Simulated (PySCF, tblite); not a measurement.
# CH11GeNSi2: geometry, infrared bands and NMR shifts

What infrared bands and NMR shifts should CH11GeNSi2 (`CN[SiH2][SiH2][GeH3]`) show?

The runs use tblite 0.8.0 and PySCF 2.14.0, with density-fitted response routines of our own; the level of theory stands in each step. All values are computed, except where a source is named. Atoms count from 0, in the outputs and in this text.

## (1) Starting geometry

16 atoms, charge 0, multiplicity 1; geometry from: force field or distance geometry start.

Bonds of the start (Å): C0–N1 1.43, N1–Si2 1.79, Si2–Si3 2.20, Si3–Ge4 2.32, C0–H5 1.12, C0–H6 1.11, C0–H7 1.11, N1–H8 1.03, Si2–H9 1.48, Si2–H10 1.49, Si3–H11 1.47, Si3–H12 1.47, Ge4–H13 1.55, Ge4–H14 1.55, Ge4–H15 1.56.

## (2) Relaxing the molecule with GFN2-xTB

What the job is given:

```
{"job": {"kind": "relax", "xc": "GFN2-xTB", "basis": "xTB"}, "charge": 0, "multiplicity": 1}
C     -2.872600    -0.406900     0.734800
N     -1.718700     0.431100     0.873100
Si    -0.536000     0.233100    -0.458900
Si     1.330100    -0.772900     0.135100
Ge     3.178900     0.624700     0.098200
H     -3.464800    -0.201100    -0.187500
H     -2.527400    -1.462400     0.694400
H     -3.555200    -0.304700     1.602100
H     -2.042400     1.397900     0.981600
H     -0.286300     1.565800    -1.050600
H     -1.159000    -0.586200    -1.533300
H      1.295200    -1.327800     1.497100
H      1.657700    -1.898600    -0.750500
H      4.371500    -0.200900     0.637800
H      3.430700     1.155900    -1.336400
H      2.890700     1.762000     1.121600
```

Launch:

```
OMP_NUM_THREADS=1 python probes_run.py task.json out
```

This one command runs all jobs of the session in turn.

What it wrote:

```text
step      E/eV     max force
  0    -436.29311    2.247
  1    -436.43398    0.763
  2    -436.49626    0.670
  3    -436.55554    0.817
  4    -436.60723    0.848
  5    -436.65342    0.517
  6    -436.68715    0.419
  7    -436.70355    0.354
  8    -436.71585    0.394
  9    -436.72671    0.275
 10    -436.73393    0.254
 11    -436.74002    0.262
 12    -436.74577    0.242
 13    -436.75133    0.240
 14    -436.75607    0.210
 15    -436.75966    0.184
 16    -436.76210    0.115
 17    -436.76378    0.094
 18    -436.76546    0.114
 19    -436.76751    0.147
 20    -436.76987    0.142
 21    -436.77239    0.121
 22    -436.77488    0.130
 23    -436.77720    0.185
 24    -436.77918    0.157
 25    -436.78061    0.087
 26    -436.78162    0.073
 27    -436.78254    0.090
 28    -436.78355    0.117
 29    -436.78466    0.096
 30    -436.78591    0.105
 31    -436.78742    0.114
 32    -436.78937    0.125
 33    -436.79170    0.149
 34    -436.79392    0.111
 35    -436.79573    0.124
 36    -436.79738    0.110
 37    -436.79950    0.166
 38    -436.80232    0.183
 39    -436.80521    0.123
 40    -436.80741    0.138
 41    -436.80937    0.136
 42    -436.81112    0.192
 43    -436.81386    0.193
 44    -436.81638    0.102
 45    -436.81895    0.109
 46    -436.82057    0.132
 47    -436.82337    0.155
 48    -436.82597    0.133
 49    -436.82846    0.105
 50    -436.83028    0.122
 51    -436.83217    0.115
 52    -436.83404    0.127
 53    -436.83575    0.092
 54    -436.83729    0.098
 55    -436.83798    0.095
 56    -436.83949    0.083
 57    -436.84072    0.077
 58    -436.84152    0.069
 59    -436.84208    0.063
 60    -436.84269    0.072
 61    -436.84344    0.057
 62    -436.84433    0.064
 63    -436.84521    0.059
 64    -436.84598    0.075
 65    -436.84676    0.088
 66    -436.84774    0.072
 67    -436.84906    0.096
 68    -436.85047    0.097
 69    -436.85160    0.086
 70    -436.85246    0.075
 71    -436.85323    0.075
 72    -436.85405    0.071
 73    -436.85487    0.068
 74    -436.85555    0.080
 75    -436.85624    0.090
 76    -436.85729    0.093
 77    -436.85988    0.138
 78    -436.86263    0.150
 79    -436.86577    0.130
 80    -436.86785    0.094
 81    -436.86898    0.080
 82    -436.86947    0.086
 83    -436.87011    0.065
 84    -436.87085    0.060
 85    -436.87196    0.076
 86    -436.87264    0.081
 87    -436.87328    0.085
 88    -436.87370    0.063
 89    -436.87417    0.047
 90    -436.87460    0.053
 91    -436.87495    0.048
 92    -436.87526    0.047
 93    -436.87566    0.052
 94    -436.87617    0.067
 95    -436.87681    0.067
 96    -436.87747    0.053
 97    -436.87790    0.033
 98    -436.87808    0.027
 99    -436.87821    0.036
100    -436.87838    0.044
101    -436.87866    0.063
102    -436.87909    0.062
103    -436.87983    0.055
104    -436.88003    0.044
105    -436.88033    0.037
106    -436.88052    0.038
107    -436.88082    0.037
108    -436.88098    0.022
109    -436.88106    0.026
110    -436.88115    0.029
111    -436.88131    0.031
112    -436.88151    0.037
113    -436.88167    0.030
114    -436.88174    0.023
115    -436.88178    0.021
116    -436.88181    0.015
117    -436.88184    0.014
118    -436.88188    0.016
119    -436.88191    0.016
120    -436.88194    0.019
121    -436.88199    0.021
122    -436.88204    0.023
123    -436.88211    0.023
124    -436.88217    0.022
125    -436.88223    0.019
126    -436.88229    0.020
127    -436.88235    0.018
128    -436.88240    0.018
129    -436.88246    0.022
130    -436.88252    0.024
131    -436.88258    0.021
132    -436.88265    0.019
133    -436.88270    0.015
134    -436.88274    0.015
135    -436.88277    0.013
136    -436.88280    0.018
137    -436.88284    0.018
138    -436.88291    0.020
139    -436.88298    0.020
140    -436.88304    0.016
141    -436.88309    0.013
142    -436.88312    0.010
143    -436.88314    0.012
144    -436.88316    0.012
145    -436.88320    0.012
146    -436.88325    0.016
147    -436.88332    0.021
148    -436.88340    0.033
149    -436.88349    0.039
150    -436.88358    0.033
151    -436.88365    0.018
152    -436.88371    0.014
153    -436.88374    0.013
154    -436.88376    0.013
155    -436.88378    0.010
```

Along the way: (not every step is listed)

```
step  energy from step 0 (eV)  largest force (eV/Å)
   0                   0.0000                2.2474
   1                  -0.1409                0.7630
   2                  -0.2031                0.6702
   3                  -0.2624                0.8166
   4                  -0.3141                0.8479
   5                  -0.3603                0.5173
   6                  -0.3940                0.4191
   7                  -0.4104                0.3543
   8                  -0.4227                0.3945
  22                  -0.4818                0.1305
  36                  -0.5043                0.1105
  50                  -0.5372                0.1223
  64                  -0.5529                0.0748
  78                  -0.5695                0.1496
  92                  -0.5822                0.0471
 106                  -0.5874                0.0375
 120                  -0.5888                0.0192
 134                  -0.5896                0.0153
 148                  -0.5903                0.0329
 150                  -0.5905                0.0333
 151                  -0.5905                0.0177
 152                  -0.5906                0.0137
 153                  -0.5906                0.0126
 154                  -0.5906                0.0131
 155                  -0.5907                0.0097
```

Distances of close pairs at the start and the end, largest changes first:

```
   bond  before (Å)  after (Å)  change (Å)
Si2–Si3       2.202      2.315      +0.114
 N1–Si2       1.792      1.721      -0.071
Ge4–H15       1.557      1.503      -0.054
Ge4–H14       1.550      1.504      -0.046
Ge4–H13       1.548      1.504      -0.044
  C0–H6       1.111      1.089      -0.023
Si3–Ge4       2.318      2.339      +0.021
  C0–H5       1.115      1.096      -0.019
```

The next job starts from the end point, and lists it.

## (3) Harmonic vibrations with GFN2-xTB

What the job is given:

```
{"job": {"kind": "ir", "xc": "GFN2-xTB", "basis": "xTB"}, "charge": 0, "multiplicity": 1}
C     -2.581430    -0.598058     0.900945
N     -1.944506     0.589177     0.386062
Si    -0.625223     0.568480    -0.719168
Si     1.055128    -0.719857     0.217808
Ge     3.107131     0.402239     0.175963
H     -3.332960    -1.004643     0.214305
H     -1.825354    -1.363455     1.067834
H     -3.070448    -0.379508     1.852723
H     -2.606728     1.345545     0.297646
H     -0.303948     1.994393    -0.846194
H     -0.971618     0.095949    -2.078366
H      0.821039    -1.129191     1.611364
H      1.240316    -1.998620    -0.489089
H      4.336442    -0.372205     0.563182
H      3.498256     0.967976    -1.161430
H      3.196305     1.610721     1.064938
```

What it wrote:

```text
mode    cm-1     km/mol
  1     -13.6      0.01
  2      15.6      0.01
  3      71.3      0.73
  4     100.2      0.61
  5     127.6      1.24
  6     159.6      2.91
  7     289.3     10.12
  8     311.4     42.90
  9     336.8     15.57
 10     362.9     19.55
 11     391.7      6.87
 12     449.7     30.52
 13     465.6      5.03
 14     523.3     84.78
 15     580.2      6.01
 16     593.5     18.38
 17     629.9    906.83
 18     710.5     78.44
 19     797.7    412.34
 20     812.2    337.36
 21     823.5    269.36
 22     849.6    148.90
 23     899.5    130.34
 24     900.7    127.49
 25    1064.8     21.43
 26    1111.0      4.36
 27    1164.0     70.56
 28    1364.2     44.36
 29    1425.5      0.18
 30    1491.6      1.19
 31    1506.3      1.28
 32    1908.0    278.27
 33    1998.0    534.52
 34    2003.7    444.48
 35    2088.2    289.14
 36    2158.7    430.23
 37    2172.9    272.78
 38    2211.1    345.66
 39    2904.1     70.29
 40    2972.0     50.47
 41    3017.5     33.01
 42    3436.6      2.44
```

Which atoms move in the most intense modes:

```
cm⁻¹  km/mol                                  atoms
 630   906.8                     H12 36 %, H11 34 %
 798   412.3  H12 19 %, H11 19 %, H10 14 %, H9 11 %
 812   337.4  H9 21 %, H10 20 %, H12 12 %, H11 11 %
1998   534.5                     H13 56 %, H14 40 %
2004   444.5                     H15 67 %, H14 25 %
2088   289.1                               H10 94 %
2159   430.2                               H12 91 %
2211   345.7                                H9 94 %
```

## (4) Nuclear shieldings: PBE0/pcSseg-1

Settings changed since step 3:

```diff
@@ -1,2 +1,2 @@
-{"job": {"kind": "ir", "xc": "GFN2-xTB", "basis": "xTB"}, "charge": 0, "multiplicity": 1}
+{"job": {"kind": "nmr", "xc": "PBE0", "basis": "pcSseg-1"}, "charge": 0, "multiplicity": 1}
 C     -2.581430    -0.598058     0.900945
```

Level: GIAO PBE0/pcSseg-1 NMR shielding, non-relativistic, gas phase.

What it wrote:

```text
coarse grid: 57736 points
cycle   1  E = -2754.5212846507  dE = -5.294e-01  |g| = 8.869e-01  |ddm| = 3.558e+00
cycle   2  E = -2754.4862990118  dE =  3.499e-02  |g| = 9.166e-01  |ddm| = 1.035e+00
cycle   3  E = -2754.5795415525  dE = -9.324e-02  |g| = 1.380e-01  |ddm| = 7.408e-01
cycle   4  E = -2754.5831763907  dE = -3.635e-03  |g| = 5.059e-02  |ddm| = 1.571e-01
cycle   5  E = -2754.5835825495  dE = -4.062e-04  |g| = 6.034e-03  |ddm| = 4.107e-02
cycle   6  E = -2754.5835894241  dE = -6.875e-06  |g| = 1.063e-03  |ddm| = 7.847e-03
final grid: 118184 points
cycle   7  E = -2754.5836050292  dE = -9.356e-08  |g| = 1.160e-03  |ddm| = 3.822e-03
cycle   8  E = -2754.5836049831  dE =  4.612e-08  |g| = 1.469e-03  |ddm| = 3.191e-03
cycle   9  E = -2754.5836053863  dE = -4.032e-07  |g| = 1.455e-04  |ddm| = 1.439e-03
cycle  10  E = -2754.5836053914  dE = -5.098e-09  |g| = 2.550e-05  |ddm| = 2.069e-04
cycle  11  E = -2754.5836053916  dE = -1.346e-10  |g| = 3.537e-06  |ddm| = 2.365e-05
converged SCF energy = -2754.5836053916

GIAO shielding tensors (ppm)
atom      isotropic    diamagn.    paramagn.     s11        s22        s33       span
  0 C      153.000     243.168     -90.168    131.693    141.814    185.493     53.800
  1 N      260.269     321.442     -61.173    221.844    245.715    313.247     91.404
  2 Si     395.560     880.559    -484.999    331.539    376.539    478.601    147.062
  3 Si     480.559     881.334    -400.775    456.237    486.068    499.372     43.135
  4 Ge    1704.910    2756.106   -1051.196   1664.921   1701.778   1748.029     83.108
  5 H       28.867      27.534       1.333     23.963     26.449     36.190     12.227
  6 H       29.259      29.962      -0.703     24.361     30.110     33.304      8.943
  7 H       28.752      27.537       1.215     23.903     26.263     36.090     12.187
  8 H       32.043      31.605       0.438     21.428     30.797     43.905     22.477
  9 H       26.833      30.853      -4.019     23.132     26.427     30.941      7.809
 10 H       26.494      29.838      -3.343     22.008     25.354     32.121     10.113
 11 H       28.122      29.751      -1.629     23.594     26.948     33.823     10.229
 12 H       28.244      29.314      -1.070     23.945     26.430     34.356     10.410
 13 H       28.427      28.457      -0.030     21.664     22.422     41.196     19.532
 14 H       28.669      29.182      -0.513     21.926     23.361     40.719     18.794
 15 H       28.564      29.323      -0.759     21.896     23.137     40.658     18.762
```

It took 34 s on 1 thread of Arm Neoverse V1, shared host; peak memory 0.85 GiB.

The references, computed at this level on geometries of the same kind, shield at (ppm): 1H TMS 31.72, 13C TMS 186.9, 29Si TMS 349.2, 15N NH3 267.7, 73Ge GeMe4 1331. Their shielding less the atom's gives the shift. The references are single molecules in the gas phase, so shifts against H2O, NH3, PH3, H3PO4 or CFCl3 are not on the usual liquid scales and can be off by tens of ppm. Atoms listed in one row are averaged.

```
        atoms                              environment  σ (ppm)  δ (ppm)
           C0                methyl carbon bonded to N    153.0     33.9
      H9, H10    hydrogen on a silicon bonded to N, Si    26.66     5.05
     H11, H12   hydrogen on a silicon bonded to Ge, Si    28.18     3.53
H13, H14, H15     hydrogen on a germanium bonded to Si    28.55     3.16
   H5, H6, H7  hydrogen on a methyl carbon bonded to N    28.96     2.76
           H8   hydrogen on a nitrogen bonded to C, Si    32.04    -0.33
           N1              nitrogen bonded to C, Si, H    260.3      7.5
          Si2             silicon bonded to N, Si, 2 H    395.6    -46.4
          Si3            silicon bonded to Ge, Si, 2 H    480.6   -131.4
          Ge4              germanium bonded to Si, 3 H     1705     -374
```

The run also stored atomic charges by several schemes (e):

```
atoms  Mulliken    IAO  Hirshfeld  ESP fit
   C0     -0.10  -0.29      -0.07    -0.02
   N1     -0.68  -0.67      -0.25    -0.72
  Si2      0.51   0.63       0.28     0.50
  Si3      0.11   0.13       0.15     0.08
  Ge4     -0.16   0.19       0.19     0.07
```

Mayer bond orders: C0–N1 0.97, N1–Si2 1.01, Si2–Si3 0.87, Si3–Ge4 0.91.

## (5) Outcome

| quantity | value |
| --- | --- |
| strongest single infrared mode (GFN2-xTB) | 630 cm⁻¹, 907 km/mol |
| zero-point energy (GFN2-xTB) | 67.5 kcal/mol |
| 13C shifts against TMS (PBE0/pcSseg-1) | 33.9 ppm |
| 1H shifts against TMS (PBE0/pcSseg-1, means over atoms taken as alike) | 5.05, 3.53, 3.16, 2.76, -0.33 ppm |
| 15N shifts against NH3 (PBE0/pcSseg-1) | 7.5 ppm |
| 29Si shifts against TMS (PBE0/pcSseg-1) | -46.4, -131.4 ppm |
| 73Ge shifts against GeMe4 (PBE0/pcSseg-1) | -374 ppm |

What this shows: Over 155 steps the energy fell by 0.591 eV; of the close pairs, Si2–Si3 changed most, 2.202 to 2.315 Å. The lowest mode is slightly imaginary (14i cm⁻¹), a soft motion within the noise of the Hessian, so the minimum is not strictly shown. GFN2-xTB is a fitted tight-binding method: band positions and strengths are rough. Its intensities can rank the bands wrongly. At PBE0/pcSseg-1: The widest tensor belongs to Si2: span 147 ppm, with a paramagnetic part of -485 ppm. Spin-orbit coupling is left out, which matters for shieldings and couplings at and beside the heavy atoms.
